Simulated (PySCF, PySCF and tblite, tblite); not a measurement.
# C₆H₇NO: conformers and averaged spectra, part 2 of 3

PySCF and tblite. Atoms count from 0. The steps go on from the part before.

## Step 8: Single-point energy, conformer 2: CAM-B3LYP/def2-TZVP in chloroform

Job settings and geometry (Å):

```
{"job": {"xc": "CAM-B3LYP", "basis": "def2-TZVP", "solvent": "chloroform", "kind": "sp"}, "charge": 0, "multiplicity": 1}
C      2.457790     0.456400    -0.131697
O      1.536348     0.033474     0.833110
C      0.245845    -0.096403     0.478179
C     -0.272518     0.156462    -0.793195
C     -1.640453    -0.031917    -0.993811
C     -2.431664    -0.459166     0.066653
N     -1.936531    -0.699452     1.282261
C     -0.642438    -0.524040     1.481553
H      2.509754    -0.244132    -0.984253
H      3.437931     0.488532     0.360942
H      2.217198     1.464458    -0.514782
H      0.363085     0.491312    -1.613962
H     -2.084086     0.154488    -1.974461
H     -3.507508    -0.614565    -0.067213
H     -0.238729    -0.722227     2.481330
```

Log:

```text
coarse grid: 13008 points
cycle   1  E = -362.7121912537  dE =  1.582e+00  |g| = 5.696e-01  |ddm| = 3.184e+00
cycle   2  E = -362.6991327865  dE =  1.306e-02  |g| = 6.792e-01  |ddm| = 1.407e+00
cycle   3  E = -362.7753588308  dE = -7.623e-02  |g| = 6.869e-02  |ddm| = 7.847e-01
cycle   4  E = -362.7761529170  dE = -7.941e-04  |g| = 2.938e-02  |ddm| = 1.011e-01
cycle   5  E = -362.7763454115  dE = -1.925e-04  |g| = 8.335e-03  |ddm| = 3.303e-02
cycle   6  E = -362.7763620543  dE = -1.664e-05  |g| = 2.256e-03  |ddm| = 1.457e-02
cycle   7  E = -362.7763634074  dE = -1.353e-06  |g| = 7.034e-04  |ddm| = 3.405e-03
final grid: 127056 points
cycle   8  E = -362.7687772732  dE = -4.896e-05  |g| = 4.275e-03  |ddm| = 6.805e-02
cycle   9  E = -362.7687782224  dE = -9.492e-07  |g| = 3.914e-03  |ddm| = 9.324e-03
cycle  10  E = -362.7687812060  dE = -2.984e-06  |g| = 7.695e-04  |ddm| = 3.229e-03
cycle  11  E = -362.7687813006  dE = -9.467e-08  |g| = 2.242e-04  |ddm| = 9.283e-04
cycle  12  E = -362.7687813110  dE = -1.040e-08  |g| = 4.099e-05  |ddm| = 4.057e-04
cycle  13  E = -362.7687813114  dE = -3.710e-10  |g| = 1.780e-05  |ddm| = 7.203e-05
converged SCF energy = -362.7687813114
```

Wall time 26 s (1 thread of Intel Xeon at 2.60GHz, shared host); peak memory 1.4 GiB.

Key values: HOMO -7.93 eV, LUMO 0.33 eV; dipole 4.55 D.

## Step 9: Couplings, conformer 1: B3LYP/pcSseg-1+pcJ-1

Job settings and geometry (Å):

```
{"job": {"xc": "B3LYP", "basis": {"default": "pcSseg-1", "H": "pcJ-1"}, "nuclei": ["H", "F", "P", "Si", "B"], "kind": "j"}, "charge": 0, "multiplicity": 1}
C     -2.562102     0.168253     0.111302
O     -1.416865     0.950364    -0.093190
C     -0.209059     0.368280     0.012963
C      0.911404     1.179277    -0.202388
C      2.172954     0.613391    -0.103860
C      2.279693    -0.745374     0.207389
N      1.221396    -1.517605     0.413687
C      0.006258    -0.983044     0.321166
H     -2.595825    -0.251312     1.132177
H     -2.627701    -0.660500    -0.615794
H     -3.424495     0.832278    -0.028142
H      0.761173     2.233979    -0.442582
H      3.069030     1.216763    -0.266532
H      3.263001    -1.221257     0.291584
H     -0.835304    -1.659410     0.499491
```

Log:

```text
coarse grid: 13008 points
cycle   1  E = -362.6420343774  dE =  1.309e+00  |g| = 5.795e-01  |ddm| = 3.470e+00
cycle   2  E = -362.5719669427  dE =  7.007e-02  |g| = 8.584e-01  |ddm| = 1.352e+00
cycle   3  E = -362.7063484521  dE = -1.344e-01  |g| = 1.182e-01  |ddm| = 8.034e-01
cycle   4  E = -362.7090094822  dE = -2.661e-03  |g| = 3.846e-02  |ddm| = 1.111e-01
cycle   5  E = -362.7093410248  dE = -3.315e-04  |g| = 9.356e-03  |ddm| = 3.627e-02
cycle   6  E = -362.7093561635  dE = -1.514e-05  |g| = 5.171e-03  |ddm| = 1.264e-02
cycle   7  E = -362.7093627565  dE = -6.593e-06  |g| = 1.276e-03  |ddm| = 5.374e-03
final grid: 127056 points
cycle   8  E = -362.7824120440  dE = -4.542e-05  |g| = 7.084e-03  |ddm| = 3.246e-02
cycle   9  E = -362.7823965845  dE =  1.546e-05  |g| = 1.120e-02  |ddm| = 1.487e-02
cycle  10  E = -362.7824222770  dE = -2.569e-05  |g| = 1.862e-03  |ddm| = 1.014e-02
cycle  11  E = -362.7824231302  dE = -8.533e-07  |g| = 3.165e-04  |ddm| = 1.970e-03
cycle  12  E = -362.7824231464  dE = -1.620e-08  |g| = 2.025e-04  |ddm| = 4.541e-04
cycle  13  E = -362.7824231557  dE = -9.264e-09  |g| = 2.851e-05  |ddm| = 1.814e-04
cycle  14  E = -362.7824231558  dE = -1.355e-10  |g| = 1.195e-05  |ddm| = 2.659e-05
converged SCF energy = -362.7824231558

Indirect spin-spin couplings (Hz)
  i      j    bonds     total        FC       PSO       DSO        SD
  8 H    9 H    2     -9.821    -9.665     2.111    -2.267         -
  8 H   10 H    2    -12.695   -12.456     2.221    -2.460         -
  8 H   11 H    5     -0.281    -0.078     0.970    -1.173         -
  8 H   12 H    6     -0.187    -0.002     0.808    -0.992         -
  8 H   13 H    7     -0.327    -0.157     0.693    -0.863         -
  9 H   10 H    2    -12.703   -12.463     2.219    -2.459         -
  9 H   11 H    5     -0.280    -0.077     0.969    -1.172         -
  9 H   12 H    6     -0.188    -0.003     0.806    -0.991         -
  9 H   13 H    7     -0.324    -0.155     0.691    -0.860         -
 10 H   12 H    6     -0.156     0.015     0.811    -0.983         -
 10 H   13 H    7     -0.197    -0.008     0.857    -1.046         -
 10 H   14 H    5     -0.167     0.008     0.980    -1.155         -
 11 H   12 H    3      9.281     9.515     0.213    -0.447         -
 11 H   13 H    4      1.105     1.415     1.522    -1.832         -
 11 H   14 H    4      2.789     3.112     1.635    -1.958         -
 12 H   13 H    3      4.988     5.175     0.243    -0.429         -
 12 H   14 H    5      0.470     0.808     1.529    -1.867         -
 13 H   14 H    4     -1.165    -0.805     1.570    -1.931         -
```

Run time: 22 s. Hardware: 1 thread of Intel Xeon at 2.60GHz, shared host; peak memory 0.98 GiB.

This run: HOMO -6.58 eV, LUMO -0.91 eV; dipole 1.89 D.

## Step 10: Couplings, conformer 2: B3LYP/pcSseg-1+pcJ-1

Job settings and geometry (Å):

```
{"job": {"xc": "B3LYP", "basis": {"default": "pcSseg-1", "H": "pcJ-1"}, "nuclei": ["H", "F", "P", "Si", "B"], "kind": "j"}, "charge": 0, "multiplicity": 1}
C      2.457790     0.456400    -0.131697
O      1.536348     0.033474     0.833110
C      0.245845    -0.096403     0.478179
C     -0.272518     0.156462    -0.793195
C     -1.640453    -0.031917    -0.993811
C     -2.431664    -0.459166     0.066653
N     -1.936531    -0.699452     1.282261
C     -0.642438    -0.524040     1.481553
H      2.509754    -0.244132    -0.984253
H      3.437931     0.488532     0.360942
H      2.217198     1.464458    -0.514782
H      0.363085     0.491312    -1.613962
H     -2.084086     0.154488    -1.974461
H     -3.507508    -0.614565    -0.067213
H     -0.238729    -0.722227     2.481330
```

Log:

```text
coarse grid: 13008 points
cycle   1  E = -362.6413139114  dE =  1.313e+00  |g| = 5.797e-01  |ddm| = 3.456e+00
cycle   2  E = -362.5707360463  dE =  7.058e-02  |g| = 8.580e-01  |ddm| = 1.395e+00
cycle   3  E = -362.7055912497  dE = -1.349e-01  |g| = 1.277e-01  |ddm| = 8.576e-01
cycle   4  E = -362.7086327415  dE = -3.041e-03  |g| = 4.615e-02  |ddm| = 1.200e-01
cycle   5  E = -362.7090886527  dE = -4.559e-04  |g| = 1.763e-02  |ddm| = 5.411e-02
cycle   6  E = -362.7091658797  dE = -7.723e-05  |g| = 6.040e-03  |ddm| = 2.257e-02
cycle   7  E = -362.7091746050  dE = -8.725e-06  |g| = 1.368e-03  |ddm| = 5.924e-03
final grid: 127056 points
cycle   8  E = -362.7822531896  dE = -4.447e-05  |g| = 7.210e-03  |ddm| = 3.654e-02
cycle   9  E = -362.7822398841  dE =  1.331e-05  |g| = 1.102e-02  |ddm| = 1.438e-02
cycle  10  E = -362.7822639207  dE = -2.404e-05  |g| = 1.615e-03  |ddm| = 9.554e-03
cycle  11  E = -362.7822645047  dE = -5.840e-07  |g| = 3.046e-04  |ddm| = 1.758e-03
cycle  12  E = -362.7822645186  dE = -1.390e-08  |g| = 2.048e-04  |ddm| = 4.825e-04
cycle  13  E = -362.7822645293  dE = -1.068e-08  |g| = 2.825e-05  |ddm| = 2.022e-04
cycle  14  E = -362.7822645294  dE = -1.410e-10  |g| = 1.096e-05  |ddm| = 2.582e-05
converged SCF energy = -362.7822645294

Indirect spin-spin couplings (Hz)
  i      j    bonds     total        FC       PSO       DSO        SD
  8 H    9 H    2    -12.771   -12.532     2.216    -2.455         -
  8 H   10 H    2     -9.662    -9.508     2.111    -2.265         -
  8 H   13 H    7     -0.351    -0.185     0.697    -0.863         -
  8 H   14 H    5     -0.242    -0.046     0.968    -1.164         -
  9 H   10 H    2    -12.734   -12.495     2.219    -2.458         -
  9 H   11 H    5     -0.281    -0.096     0.986    -1.171         -
  9 H   13 H    7     -0.191    -0.005     0.848    -1.034         -
 10 H   13 H    7     -0.353    -0.187     0.698    -0.864         -
 10 H   14 H    5     -0.241    -0.046     0.964    -1.158         -
 11 H   12 H    3      9.274     9.477     0.057    -0.260         -
 11 H   13 H    4      0.930     1.230     1.479    -1.780         -
 11 H   14 H    4      2.910     3.232     1.635    -1.957         -
 12 H   13 H    3      5.307     5.509     0.223    -0.425         -
 12 H   14 H    5      0.473     0.807     1.563    -1.897         -
 13 H   14 H    4     -1.141    -0.774     1.618    -1.985         -
```

It took 23 s on 1 thread of Intel Xeon at 2.60GHz, shared host; peak memory 0.99 GiB.

This run: HOMO -6.54 eV, LUMO -0.88 eV; dipole 3.72 D.

## Step 11: Excited states, conformer 1: CAM-B3LYP/def2-SVPD in chloroform

Job settings and geometry (Å):

```
{"job": {"xc": "CAM-B3LYP", "basis": "def2-SVPD", "nstates": 8, "ntriplets": 0, "solvent": "chloroform", "kind": "uv"}, "charge": 0, "multiplicity": 1}
C     -2.562102     0.168253     0.111302
O     -1.416865     0.950364    -0.093190
C     -0.209059     0.368280     0.012963
C      0.911404     1.179277    -0.202388
C      2.172954     0.613391    -0.103860
C      2.279693    -0.745374     0.207389
N      1.221396    -1.517605     0.413687
C      0.006258    -0.983044     0.321166
H     -2.595825    -0.251312     1.132177
H     -2.627701    -0.660500    -0.615794
H     -3.424495     0.832278    -0.028142
H      0.761173     2.233979    -0.442582
H      3.069030     1.216763    -0.266532
H      3.263001    -1.221257     0.291584
H     -0.835304    -1.659410     0.499491
```

Log:

```text
coarse grid: 13008 points
cycle   1  E = -362.2525907702  dE =  1.529e+00  |g| = 5.248e-01  |ddm| = 9.466e+00
cycle   2  E = -362.2424903640  dE =  1.010e-02  |g| = 6.215e-01  |ddm| = 3.630e+00
cycle   3  E = -362.3115346819  dE = -6.904e-02  |g| = 5.861e-02  |ddm| = 1.898e+00
cycle   4  E = -362.3121714772  dE = -6.368e-04  |g| = 2.538e-02  |ddm| = 2.065e-01
cycle   5  E = -362.3123200450  dE = -1.486e-04  |g| = 7.309e-03  |ddm| = 8.287e-02
cycle   6  E = -362.3123335423  dE = -1.350e-05  |g| = 1.812e-03  |ddm| = 2.524e-02
cycle   7  E = -362.3123344862  dE = -9.438e-07  |g| = 7.135e-04  |ddm| = 1.040e-02
final grid: 127056 points
cycle   8  E = -362.3857283509  dE = -3.871e-05  |g| = 3.216e-03  |ddm| = 1.329e-01
cycle   9  E = -362.3857288736  dE = -5.228e-07  |g| = 3.169e-03  |ddm| = 1.987e-02
cycle  10  E = -362.3857308944  dE = -2.021e-06  |g| = 5.510e-04  |ddm| = 7.824e-03
cycle  11  E = -362.3857309506  dE = -5.622e-08  |g| = 1.746e-04  |ddm| = 1.724e-03
cycle  12  E = -362.3857309581  dE = -7.486e-09  |g| = 3.277e-05  |ddm| = 5.839e-04
cycle  13  E = -362.3857309584  dE = -3.283e-10  |g| = 1.381e-05  |ddm| = 2.182e-04
converged SCF energy = -362.3857309584

Static polarisability (au): isotropic 100.971, principal 62.782 106.332 133.797

Singlet excitations
state   eV       nm        f      main configurations
  1   5.0662    244.7   0.11413   H->L 0.90
  2   5.1275    241.8   0.00516   H-1->L 0.97
  3   5.9134    209.7   0.00005   H-1->L+1 0.98
  4   5.9921    206.9   0.13413   H->L+1 0.79, H-2->L 0.18
  5   6.7396    184.0   0.01072   H->L+2 0.85
  6   6.8932    179.9   0.59466   H-2->L 0.75, H->L+1 0.19
  7   7.2397    171.3   0.48689   H-2->L+1 0.85
  8   7.3591    168.5   0.02168   H->L+3 0.66, H->L+4 0.20
```

It took 42 s on 1 thread of Intel Xeon at 2.60GHz, shared host; peak memory 1.2 GiB.

In short: HOMO -8.06 eV, LUMO 0.22 eV; dipole 2.27 D; S1 5.07 eV.

## Step 12: Excited states, conformer 2: CAM-B3LYP/def2-SVPD in chloroform

Job settings and geometry (Å):

```
{"job": {"xc": "CAM-B3LYP", "basis": "def2-SVPD", "nstates": 8, "ntriplets": 0, "solvent": "chloroform", "kind": "uv"}, "charge": 0, "multiplicity": 1}
C      2.457790     0.456400    -0.131697
O      1.536348     0.033474     0.833110
C      0.245845    -0.096403     0.478179
C     -0.272518     0.156462    -0.793195
C     -1.640453    -0.031917    -0.993811
C     -2.431664    -0.459166     0.066653
N     -1.936531    -0.699452     1.282261
C     -0.642438    -0.524040     1.481553
H      2.509754    -0.244132    -0.984253
H      3.437931     0.488532     0.360942
H      2.217198     1.464458    -0.514782
H      0.363085     0.491312    -1.613962
H     -2.084086     0.154488    -1.974461
H     -3.507508    -0.614565    -0.067213
H     -0.238729    -0.722227     2.481330
```

Log:

```text
coarse grid: 13008 points
cycle   1  E = -362.2532518930  dE =  1.532e+00  |g| = 5.225e-01  |ddm| = 1.019e+01
cycle   2  E = -362.2441237215  dE =  9.128e-03  |g| = 6.155e-01  |ddm| = 4.167e+00
cycle   3  E = -362.3117844713  dE = -6.766e-02  |g| = 6.124e-02  |ddm| = 2.048e+00
cycle   4  E = -362.3124722416  dE = -6.878e-04  |g| = 2.657e-02  |ddm| = 2.063e-01
cycle   5  E = -362.3126372120  dE = -1.650e-04  |g| = 7.655e-03  |ddm| = 9.002e-02
cycle   6  E = -362.3126523351  dE = -1.512e-05  |g| = 1.894e-03  |ddm| = 2.829e-02
cycle   7  E = -362.3126533264  dE = -9.913e-07  |g| = 6.039e-04  |ddm| = 7.310e-03
final grid: 127056 points
cycle   8  E = -362.3860161637  dE = -3.725e-05  |g| = 3.383e-03  |ddm| = 1.318e-01
cycle   9  E = -362.3860165808  dE = -4.172e-07  |g| = 3.434e-03  |ddm| = 2.740e-02
cycle  10  E = -362.3860189580  dE = -2.377e-06  |g| = 5.588e-04  |ddm| = 1.123e-02
cycle  11  E = -362.3860190179  dE = -5.993e-08  |g| = 1.649e-04  |ddm| = 2.521e-03
cycle  12  E = -362.3860190243  dE = -6.387e-09  |g| = 3.687e-05  |ddm| = 5.448e-04
cycle  13  E = -362.3860190247  dE = -3.356e-10  |g| = 1.284e-05  |ddm| = 2.254e-04
converged SCF energy = -362.3860190247

Static polarisability (au): isotropic 101.030, principal 62.727 109.222 131.141

Singlet excitations
state   eV       nm        f      main configurations
  1   5.0570    245.2   0.10512   H->L 0.91, H-2->L+1 0.08
  2   5.1706    239.8   0.00532   H-1->L 0.97
  3   5.8969    210.3   0.00018   H-1->L+1 0.98
  4   5.9416    208.7   0.22188   H->L+1 0.89, H-2->L 0.09
  5   6.6800    185.6   0.00727   H->L+2 0.81, H->L+4 0.10
  6   6.9809    177.6   0.55138   H-2->L 0.86, H->L+1 0.09
  7   7.2497    171.0   0.01516   H->L+3 0.61, H->L+4 0.26
  8   7.2697    170.5   0.41548   H-2->L+1 0.85, H->L 0.08
```

Wall time 36 s (1 thread of Intel Xeon at 2.60GHz, shared host); peak memory 1.2 GiB.

This run: HOMO -8.00 eV, LUMO 0.27 eV; dipole 4.65 D; S1 5.06 eV.

[end of part 2 of 3]
